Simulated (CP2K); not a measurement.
**GeNH4Cl (SMILES [NH2][GeH2][Cl]): PBE/TZV2P-MOLOPT-PBE-GTH (core potential)**

What is the energy change on altering one bond length of GeNH4Cl at PBE/TZV2P-MOLOPT-PBE-GTH (core potential)? 

The results are computed with CP2K 2026.2.

1 further run of the same task is left out (set aside as unsound or not needed).

## Step 1: Starting point

GeNH4Cl: 7 atoms, total charge 0, spin state singlet. SMILES: `[NH2][GeH2][Cl]`. The shape is that of a PBE0-D4/def2-TZVP optimisation. This is one conformer, not always the lowest.

Bond lengths: N1–Ge2 1.818 Å, Ge2–Cl3 2.176 Å, N1–H4 1.010 Å, N1–H5 1.010 Å, Ge2–H6 1.530 Å, Ge2–H7 1.530 Å. Angles: N1–Ge2–Cl3 112.8°, N1–Ge2–H6 108.7°, N1–Ge2–H7 108.7°, Cl3–Ge2–H6 105.8°, Cl3–Ge2–H7 105.8°, Ge2–N1–H4 115.0°, Ge2–N1–H5 115.0°, H6–Ge2–H7 115.1°, H4–N1–H5 109.1°.

## Step 2: A single-point energy at PBE/TZV2P-MOLOPT-PBE-GTH (core potential)

Input file molecule.inp:

```
&GLOBAL
 PROJECT molecule
 RUN_TYPE ENERGY
 PRINT_LEVEL MEDIUM
&END GLOBAL

&FORCE_EVAL
 METHOD QUICKSTEP
 &DFT
  BASIS_SET_FILE_NAME BASIS_MOLOPT_UZH
  POTENTIAL_FILE_NAME POTENTIAL_UZH
  &QS
   METHOD GPW
   EPS_DEFAULT 1.0E-10
  &END QS
  ! plane-wave cutoff in Ry
  &MGRID
   CUTOFF 400
   REL_CUTOFF 50
   NGRIDS 4
  &END MGRID
  ! cluster boundary conditions
  &POISSON
   PERIODIC NONE
   POISSON_SOLVER MULTIPOLE
  &END POISSON
  &SCF
   SCF_GUESS ATOMIC
   EPS_SCF 1.0E-06
   MAX_SCF 80
   ADDED_MOS 10
   &DIAGONALIZATION
    ALGORITHM STANDARD
   &END DIAGONALIZATION
   &MIXING
    METHOD BROYDEN_MIXING
    ALPHA 0.3
    NBUFFER 8
   &END MIXING
  &END SCF
  &XC
   &XC_FUNCTIONAL PBE
   &END XC_FUNCTIONAL
  &END XC
  &PRINT
   &MOMENTS
    PERIODIC F
    REFERENCE COM
    MAX_MOMENT 1
   &END MOMENTS
   &MO ON
    ENERGIES T
    OCCUPATION_NUMBERS T
    NDIGITS 6
    &EACH
     QS_SCF 0
    &END EACH
    ADD_LAST NUMERIC
   &END MO
   &HIRSHFELD OFF
   &END HIRSHFELD
  &END PRINT
 &END DFT
 &SUBSYS
  &CELL
   ABC 10.6 9.9 10.2
   PERIODIC NONE
  &END CELL
  &COORD
   SCALED T
   N    0.41674057   0.61215657   0.42819118
   Ge   0.54625000   0.56041919   0.53367157
   Cl   0.52875943   0.35255051   0.60046569
   H    0.33108019   0.61329798   0.47163235
   H    0.41051415   0.56157071   0.34240686
   H    0.54430660   0.64744949   0.65759314
   H    0.66891981   0.56627778   0.45486765
  &END COORD
  &KIND N
   BASIS_SET TZV2P-MOLOPT-PBE-GTH-q5
   POTENTIAL GTH-PBE-q5
  &END KIND
  &KIND Ge
   BASIS_SET TZV2P-MOLOPT-PBE-GTH-q4
   POTENTIAL GTH-PBE-q4
  &END KIND
  &KIND Cl
   BASIS_SET TZV2P-MOLOPT-PBE-GTH-q7
   POTENTIAL GTH-PBE-q7
  &END KIND
  &KIND H
   BASIS_SET TZV2P-MOLOPT-PBE-GTH-q1
   POTENTIAL GTH-PBE-q1
  &END KIND
 &END SUBSYS
&END FORCE_EVAL
```

On the command line:

```
$ OMP_NUM_THREADS=1 cp2k.psmp -i molecule.inp -o molecule.out
```

The log of the run:

```text
CP2K| version string:                                       CP2K version 2026.2
[...]
 GLOBAL| Method name                                                        CP2K
[...]
 GLOBAL| Run type                                                         ENERGY
[...]
 DFT| Spin restricted Kohn-Sham (RKS) calculation                            RKS
 DFT| Multiplicity                                                             1
[...]
 DFT| Charge                                                                   0
[...]
 FUNCTIONAL| PBE:
 QS| Method:                                                                 GPW
[...]
 QS| Density cutoff [a.u.]:                                                200.0
[...]
 QS| Relative density cutoff [a.u.]:                                        25.0
[...]
                             - Atoms:                                          7
[...]
                             - Spherical basis functions:                    143
[...]
 Number of electrons:                                                         20
[...]
     1 NoMix/Diag. 0.30E+00    1.8     1.18267031       -30.9196641840 -3.09E+01
[...]
    23 Broy./Diag. 0.30E+00    2.6     0.00000064       -31.2421189418  1.39E-06
  *** SCF run converged in    23 steps ***
[...]
  Overlap energy of the core charge distribution:               0.00000179023508
  Self energy of the core charge distribution:                -72.52590946914005
  Core Hamiltonian energy:                                     18.99920504149123
  Hartree energy:                                              30.32299715878651
  Exchange-correlation energy:                                 -8.03841346318684
  Total energy:                                               -31.24211894181408
[...]
                     Mulliken Population Analysis
 #  Atom  Element  Kind  Atomic population                           Net charge
       1     N        1          5.326343                             -0.326343
       2     Ge       2          3.128249                              0.871751
       3     Cl       3          7.399349                             -0.399349
       4     H        4          0.958331                              0.041669
       5     H        4          0.958392                              0.041608
       6     H        4          1.114942                             -0.114942
       7     H        4          1.114394                             -0.114394
 # Total charge                             20.000000                 -0.000000
[...]
  Dipole moment [Debye]
    X= -0.6082610E+00 Y=  0.1294378E+01 Z= -0.9031371E+00  Total=      1.6914644
 ENERGY| Total FORCE_EVAL ( QS ) energy [hartree]            -31.242118941814077
[...]
```

Run time: 59 s. Hardware: 1 thread of Intel Xeon at 2.70GHz, shared host; peak memory 1.4 GiB.

## Step 3: The distorted shape

Input file molecule.xyz:

```xyz
7

N     -1.443071     0.486499    -0.320787
Ge    -0.070271    -0.025701     0.755113
Cl    -0.255671    -2.083601     1.436413
H     -2.351071     0.497799     0.122313
H     -1.509071    -0.014301    -1.195787
H     -0.090871     0.835899     2.019113
H      1.880200     0.061300    -0.450600
```

Input file mol.inp:

```
&GLOBAL
    PROJECT_NAME mol
    RUN_TYPE ENERGY
    PRINT_LEVEL MEDIUM
&END GLOBAL

&FORCE_EVAL
    METHOD QUICKSTEP
    &DFT
        BASIS_SET_FILE_NAME BASIS_MOLOPT_UZH
        POTENTIAL_FILE_NAME POTENTIAL_UZH
        # Quickstep
        &QS
            METHOD GPW
            EPS_DEFAULT 1.0E-10
        &END QS
        &MGRID
            CUTOFF 400
            REL_CUTOFF 50
            NGRIDS 4
        &END MGRID
        # no periodic images
        &POISSON
            PERIODIC NONE
            POISSON_SOLVER MULTIPOLE
        &END POISSON
        # SCF settings
        &SCF
            SCF_GUESS ATOMIC
            EPS_SCF 1.0E-06
            MAX_SCF 40
            &OT
                MINIMIZER DIIS
                PRECONDITIONER FULL_ALL
            &END OT
            &OUTER_SCF
                EPS_SCF 1.0E-06
                MAX_SCF 5
            &END OUTER_SCF
        &END SCF
        &XC
            &XC_FUNCTIONAL PBE
            &END XC_FUNCTIONAL
        &END XC
        &PRINT
            &MOMENTS
                PERIODIC F
                REFERENCE COM
                MAX_MOMENT 1
            &END MOMENTS
            &MO_CUBES
                NLUMO 3
                NHOMO -1
                WRITE_CUBE F
            &END MO_CUBES
            &HIRSHFELD OFF
            &END HIRSHFELD
        &END PRINT
    &END DFT
    # atoms, cell and kinds
    &SUBSYS
        &CELL
            ABC 11.2 9.9 10.2
            PERIODIC NONE
        &END CELL
        &TOPOLOGY
            COORD_FILE_NAME molecule.xyz
            COORD_FILE_FORMAT XYZ
            &CENTER_COORDINATES
            &END CENTER_COORDINATES
        &END TOPOLOGY
        &KIND N
            BASIS_SET TZV2P-MOLOPT-PBE-GTH-q5
            POTENTIAL GTH-PBE-q5
        &END KIND
        &KIND Ge
            BASIS_SET TZV2P-MOLOPT-PBE-GTH-q4
            POTENTIAL GTH-PBE-q4
        &END KIND
        &KIND Cl
            BASIS_SET TZV2P-MOLOPT-PBE-GTH-q7
            POTENTIAL GTH-PBE-q7
        &END KIND
        &KIND H
            BASIS_SET TZV2P-MOLOPT-PBE-GTH-q1
            POTENTIAL GTH-PBE-q1
        &END KIND
    &END SUBSYS
&END FORCE_EVAL
```

On the command line:

```
$ OMP_NUM_THREADS=1 cp2k.psmp -i mol.inp > mol.out 2>&1
```

The log of the run, shortened:

```text
CP2K| version string:                                       CP2K version 2026.2
[...]
 GLOBAL| Method name                                                        CP2K
[...]
 GLOBAL| Run type                                                         ENERGY
[...]
 DFT| Spin restricted Kohn-Sham (RKS) calculation                            RKS
 DFT| Multiplicity                                                             1
[...]
 DFT| Charge                                                                   0
[...]
 FUNCTIONAL| PBE:
 QS| Method:                                                                 GPW
[...]
 QS| Density cutoff [a.u.]:                                                200.0
[...]
 QS| Relative density cutoff [a.u.]:                                        25.0
[...]
                             - Atoms:                                          7
[...]
                             - Spherical basis functions:                    143
[...]
 Number of electrons:                                                         20
[...]
     1 OT DIIS     0.15E+00    2.1     0.12079329       -29.5214483036 -2.95E+01
[...]
    25 OT DIIS     0.15E+00    2.0     0.00000099       -31.1753755497 -1.43E-10
  *** SCF run converged in    25 steps ***
[...]
  Overlap energy of the core charge distribution:               0.00000105563744
  Self energy of the core charge distribution:                -72.52590946914005
  Core Hamiltonian energy:                                     18.79602487389476
  Hartree energy:                                              30.48803133187681
  Exchange-correlation energy:                                 -7.93352334193226
  Total energy:                                               -31.17537554966329
[...]
                     Mulliken Population Analysis
 #  Atom  Element  Kind  Atomic population                           Net charge
       1     N        1          5.334480                             -0.334480
       2     Ge       2          3.202205                              0.797795
       3     Cl       3          7.372236                             -0.372236
       4     H        4          0.950073                              0.049927
[...]
  Dipole moment [Debye]
    X= -0.1589410E+01 Y=  0.1048632E+01 Z= -0.3154727E+00  Total=      1.9301237
[...]
 HOMO - LUMO gap [eV] :    3.717237
 ENERGY| Total FORCE_EVAL ( QS ) energy [hartree]            -31.175375549663290
[...]
```

Run time: 56 s. Hardware: 1 thread of Intel Xeon at 2.70GHz, shared host; peak memory 0.88 GiB.

## Step 4: Outcome

At PBE/TZV2P-MOLOPT-PBE-GTH (core potential):

```
                                                          quantity         value
                                         first shape: total energy  -31.24212 Eh
                                        first shape: dipole moment        1.69 D
                                          first shape: HOMO energy      -6.48 eV
                                          first shape: LUMO energy      -0.79 eV
                                        first shape: HOMO–LUMO gap       5.69 eV
                                     distorted shape: total energy  -31.17538 Eh
                                    distorted shape: dipole moment        1.93 D
                                      distorted shape: HOMO energy      -6.69 eV
                                      distorted shape: LUMO energy      -2.97 eV
                                    distorted shape: HOMO–LUMO gap       3.72 eV
energy change with the Ge2–H7 bond stretched from 1.530 to 2.295 Å      1.816 eV
```

One bond (distorted shape) is far stretched, which a spin-restricted single reference describes badly; a broken-symmetry solution may lie lower. With the Ge2–H7 bond stretched from 1.530 to 2.295 Å the energy rises by 1.82 eV (42 kcal/mol). The first shape isn't relaxed at this level, so the change isn't measured from a minimum. A restricted reference can't describe the breaking bond well at this length.
